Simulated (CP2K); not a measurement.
**UB3LYP/6-31G(d) (spherical functions) run of SiH3O4 (SMILES [O][Si](O)(O)O)**

What is the vertical doublet–quartet gap of SiH3O4 at UB3LYP/6-31G* (spherical functions)? 

The results are computed with CP2K 2026.2.

12 further runs of the same task are left out: 8 that didn't finish, 4 set aside as unsound or not needed.

## (1) The molecule

SiH3O4 has 8 atoms, charge 0, and is taken as a doublet. SMILES: `[O][Si](O)(O)O`. Geometry: relaxed at PBE0-D4/def2-TZVP. This is one conformer, not always the lowest.

Bond lengths: O1–Si2 1.656 Å, Si2–O3 1.631 Å, Si2–O4 1.622 Å, Si2–O5 1.624 Å, O3–H6 0.959 Å, O4–H7 0.959 Å, O5–H8 0.958 Å. Angles: O1–Si2–O3 102.2°, O1–Si2–O4 107.0°, O1–Si2–O5 116.5°, O3–Si2–O4 116.6°, O3–Si2–O5 108.2°, O4–Si2–O5 106.6°, Si2–O3–H6 117.6°, Si2–O4–H7 116.9°, Si2–O5–H8 118.2°.

## (2) The energy at UB3LYP/6-31G(d) (spherical functions)

The input, gas.inp:

```
&GLOBAL
    PROJECT_NAME gas
    RUN_TYPE ENERGY
    PRINT_LEVEL MEDIUM
&END GLOBAL
&FORCE_EVAL
    METHOD QUICKSTEP
    &DFT
        BASIS_SET_FILE_NAME ./6_31gs.basis
        POTENTIAL_FILE_NAME POTENTIAL
        CHARGE 0
        MULTIPLICITY 2
        UKS T
        &QS
            METHOD GAPW
            EPS_DEFAULT 1.0E-10
        &END QS
        &MGRID
            CUTOFF 280
            REL_CUTOFF 50
            NGRIDS 4
        &END MGRID
        &POISSON
            PERIODIC NONE
            POISSON_SOLVER MULTIPOLE
        &END POISSON
        &SCF
            SCF_GUESS ATOMIC
            EPS_SCF 1.0E-06
            MAX_SCF 60
            ADDED_MOS 3
            &DIAGONALIZATION
                ALGORITHM STANDARD
            &END DIAGONALIZATION
            &MIXING
                METHOD DIRECT_P_MIXING
                ALPHA 0.4
            &END MIXING
        &END SCF
        &XC
            &XC_FUNCTIONAL
                &HYB_GGA_XC_B3LYP
                &END HYB_GGA_XC_B3LYP
            &END XC_FUNCTIONAL
            &HF
                FRACTION 0.2
                &SCREENING
                    EPS_SCHWARZ 1.0E-10
                    SCREEN_ON_INITIAL_P F
                &END SCREENING
                &INTERACTION_POTENTIAL
                    POTENTIAL_TYPE COULOMB
                &END INTERACTION_POTENTIAL
                &MEMORY
                    MAX_MEMORY 1050
                &END MEMORY
            &END HF
        &END XC
        &PRINT
            &MOMENTS
                PERIODIC F
                REFERENCE COM
                MAX_MOMENT 1
            &END MOMENTS
            &MO ON
                ENERGIES T
                OCCUPATION_NUMBERS T
                NDIGITS 6
                &EACH
                    QS_SCF 0
                &END EACH
                ADD_LAST NUMERIC
            &END MO
            &LOWDIN ON
            &END LOWDIN
            &HIRSHFELD OFF
            &END HIRSHFELD
        &END PRINT
    &END DFT
    &SUBSYS
        &CELL
            ABC [angstrom] 9.7 10.5 10.5
            PERIODIC NONE
        &END CELL
        &COORD
            O      3.505500     5.888650     6.516550
            Si     4.727300     5.699550     5.414550
            O      6.040200     5.573550     6.373350
            O      4.673200     6.979950     4.420850
            O      4.656800     4.377350     4.473850
            H      6.194500     6.273850     7.010250
            H      4.829100     6.813950     3.489750
            H      4.758100     3.520050     4.889250
        &END COORD
        &KIND O
            BASIS_SET 6-31Gs
            POTENTIAL ALL
            LEBEDEV_GRID 194
            RADIAL_GRID 100
        &END KIND
        &KIND Si
            BASIS_SET 6-31Gs
            POTENTIAL ALL
            LEBEDEV_GRID 194
            RADIAL_GRID 100
        &END KIND
        &KIND H
            BASIS_SET 6-31Gs
            POTENTIAL ALL
            LEBEDEV_GRID 194
            RADIAL_GRID 100
        &END KIND
    &END SUBSYS
&END FORCE_EVAL
```

On the command line:

```bash
$ OMP_NUM_THREADS=1 cp2k.psmp -i gas.inp > gas.out 2>&1
```

The program printed:

```text
CP2K| version string:                                       CP2K version 2026.2
[...]
 GLOBAL| Method name                                                        CP2K
[...]
 GLOBAL| Run type                                                         ENERGY
[...]
 DFT| Spin unrestricted (spin-polarized) Kohn-Sham calculation               UKS
 DFT| Multiplicity                                                             2
[...]
 DFT| Charge                                                                   0
[...]
 FUNCTIONAL| HYB_GGA_XC_B3LYP:
[...]
 QS| Method:                                                                GAPW
[...]
 QS| Density cutoff [a.u.]:                                                140.0
[...]
 QS| Relative density cutoff [a.u.]:                                        25.0
[...]
                             - Atoms:                                          8
[...]
                             - Spherical basis functions:                     80
[...]
 Number of electrons:                                                         25
[...]
     1 P_Mix/Diag. 0.40E+00    5.7     0.32396066      -592.9095287989 -5.93E+02
[...]
    50 DIIS/Diag.  0.22E-05    2.6     0.00000045      -592.2708095675 -6.99E-11
  *** SCF run converged in    50 steps ***
[...]
  Overlap energy of the core charge distribution:               0.00000031664324
  Self energy of the core charge distribution:               -421.53231003280990
  Core Hamiltonian energy:                                   -185.54301537455649
  Hartree energy:                                             118.63263853236481
  Exchange-correlation energy:                                -17.26377143294265
  Hartree-Fock Exchange energy:                               -10.91410649308752
[...]
  Ideal and single determinant S**2 :                    0.750000       0.752898
[...]
                     Mulliken Population Analysis
 #  Atom  Element  Kind  Atomic population (alpha,beta) Net charge  Spin moment
       1     O        1         4.643885     3.707273    -0.351158     0.936612
       2     Si       2         6.439818     6.475988     1.084193    -0.036170
       3     O        1         4.373779     4.301168    -0.674947     0.072611
       4     O        1         4.354104     4.326344    -0.680448     0.027760
       5     O        1         4.350628     4.348640    -0.699268     0.001989
       6     H        3         0.278600     0.280735     0.440665    -0.002135
       7     H        3         0.278919     0.279751     0.441330    -0.000831
       8     H        3         0.280266     0.280101     0.439633     0.000164
 # Total charge and spin       25.000000    24.000000     0.000000     1.000000
[...]
  Dipole moment [Debye]
    X=  0.1571667E+01 Y= -0.6300636E+00 Z= -0.4995478E+00  Total=      1.7654084
 ENERGY| Total FORCE_EVAL ( QS ) energy [hartree]           -592.270809567512856
[...]
```

It took 2.3 min on 1 thread of Arm Neoverse V1, shared host; peak memory 0.74 GiB.

## (3) The quartet

The input, molecule.xyz:

```xyz
8

O     -1.417600     0.247800     1.193000
Si    -0.195800     0.058700     0.091000
O      1.117100    -0.067300     1.049800
O     -0.249900     1.339100    -0.902700
O     -0.266300    -1.263500    -0.849700
H      1.271400     0.633000     1.686700
H     -0.094000     1.173100    -1.833800
H     -0.165000    -2.120800    -0.434300
```

The input, run.inp:

```
&GLOBAL
 PROJECT_NAME run
 RUN_TYPE ENERGY
 PRINT_LEVEL MEDIUM
&END GLOBAL

&FORCE_EVAL
 METHOD QS
 &DFT
  BASIS_SET_FILE_NAME ./6_31gs.basis
  POTENTIAL_FILE_NAME POTENTIAL
  CHARGE 0
  MULTIPLICITY 4
  LSD T
  &QS
   METHOD GAPW
   EPS_DEFAULT 1.0E-10
  &END QS
  &MGRID
   CUTOFF 280
   REL_CUTOFF 50
   NGRIDS 4
  &END MGRID
  &POISSON
   PERIODIC NONE
   POISSON_SOLVER MULTIPOLE
  &END POISSON
  &SCF
   SCF_GUESS ATOMIC
   EPS_SCF 1.0E-05
   MAX_SCF 40
   &OT ON
    MINIMIZER CG
    PRECONDITIONER FULL_ALL
   &END OT
   &OUTER_SCF
    EPS_SCF 1.0E-05
    MAX_SCF 5
   &END OUTER_SCF
  &END SCF
  &XC
   &XC_FUNCTIONAL
    &HYB_GGA_XC_B3LYP
    &END HYB_GGA_XC_B3LYP
   &END XC_FUNCTIONAL
   &HF
    FRACTION 0.2
    &SCREENING
     EPS_SCHWARZ 1.0E-10
     SCREEN_ON_INITIAL_P F
    &END SCREENING
    &INTERACTION_POTENTIAL
     POTENTIAL_TYPE COULOMB
    &END INTERACTION_POTENTIAL
    &MEMORY
     MAX_MEMORY 1050
    &END MEMORY
   &END HF
  &END XC
  &PRINT
   &MOMENTS
    PERIODIC F
    REFERENCE COM
    MAX_MOMENT 1
   &END MOMENTS
   &MO_CUBES
    NLUMO 2
    NHOMO -1
    WRITE_CUBE F
   &END MO_CUBES
   &LOWDIN ON
   &END LOWDIN
   &HIRSHFELD OFF
   &END HIRSHFELD
  &END PRINT
 &END DFT
 &SUBSYS
  &CELL
   ABC [angstrom] 9.7 10.5 10.5
   PERIODIC NONE
  &END CELL
  &TOPOLOGY
   COORD_FILE_NAME molecule.xyz
   COORD_FILE_FORMAT XYZ
   &CENTER_COORDINATES
   &END CENTER_COORDINATES
  &END TOPOLOGY
  &KIND O
   BASIS_SET 6-31Gs
   POTENTIAL ALL
   LEBEDEV_GRID 194
   RADIAL_GRID 100
  &END KIND
  &KIND Si
   BASIS_SET 6-31Gs
   POTENTIAL ALL
   LEBEDEV_GRID 194
   RADIAL_GRID 100
  &END KIND
  &KIND H
   BASIS_SET 6-31Gs
   POTENTIAL ALL
   LEBEDEV_GRID 194
   RADIAL_GRID 100
  &END KIND
 &END SUBSYS
&END FORCE_EVAL
```

On the command line:

```bash
$ OMP_NUM_THREADS=1 cp2k.psmp run.inp > run.out
```

The program printed, cut to the lines that bear on the results:

```text
CP2K| version string:                                       CP2K version 2026.2
[...]
 GLOBAL| Method name                                                        CP2K
[...]
 GLOBAL| Run type                                                         ENERGY
[...]
 DFT| Spin unrestricted (spin-polarized) Kohn-Sham calculation               UKS
 DFT| Multiplicity                                                             4
[...]
 DFT| Charge                                                                   0
[...]
 FUNCTIONAL| HYB_GGA_XC_B3LYP:
[...]
 QS| Method:                                                                GAPW
[...]
 QS| Density cutoff [a.u.]:                                                140.0
[...]
 QS| Relative density cutoff [a.u.]:                                        25.0
[...]
                             - Atoms:                                          8
[...]
                             - Spherical basis functions:                     80
[...]
 Number of electrons:                                                         26
[...]
     1 OT CG       0.15E+00    5.7     0.22936779      -558.7124336119 -5.59E+02
[...]
    32 OT CG       0.40E+00    2.7     0.00000912      -591.9826634672 -1.25E-07
  *** SCF run converged in    32 steps ***
[...]
  Overlap energy of the core charge distribution:               0.00000031664324
  Self energy of the core charge distribution:               -421.53231003280990
  Core Hamiltonian energy:                                   -185.61294608308094
  Hartree energy:                                             118.83339392510790
  Exchange-correlation energy:                                -17.15321183798526
  Hartree-Fock Exchange energy:                               -10.85586407162864
[...]
                     Mulliken Population Analysis
 #  Atom  Element  Kind  Atomic population (alpha,beta) Net charge  Spin moment
       1     O        1         4.698049     3.398719    -0.096768     1.299329
       2     Si       2         6.938158     6.464439     0.597403     0.473719
       3     O        1         4.382718     4.008770    -0.391488     0.373948
       4     O        1         4.360980     4.139812    -0.500792     0.221169
[...]
  Dipole moment [Debye]
    X=  0.1150370E+00 Y= -0.5496349E+00 Z= -0.4941889E-01  Total=      0.5637147
[...]
 HOMO - LUMO gap [eV] :    2.087814
 ENERGY| Total FORCE_EVAL ( QS ) energy [hartree]           -591.982663467194470
[...]
```

It took 5.3 min on 1 thread of Arm Neoverse V1, shared host; peak memory 0.73 GiB.

## (4) What came out

Level: UB3LYP/6-31G* (spherical functions).

| quantity | value |
| --- | --- |
| doublet: total energy | -592.27081 Eh |
| doublet: dipole moment | 1.77 D |
| doublet: HOMO energy (highest over α and β) | -8.32 eV |
| doublet: LUMO energy (lowest over α and β) | -4.73 eV |
| doublet: ⟨S²⟩ | 0.753 |
| quartet: total energy | -591.98266 Eh |
| quartet: dipole moment | 0.56 D |
| quartet: HOMO energy (highest over α and β) | -1.08 eV |
| quartet: ⟨S²⟩ | 3.763 |
| vertical energy of the quartet above the doublet | 7.841 eV |

At this shape the quartet lies 7.84 eV (757 kJ/mol) above the doublet.
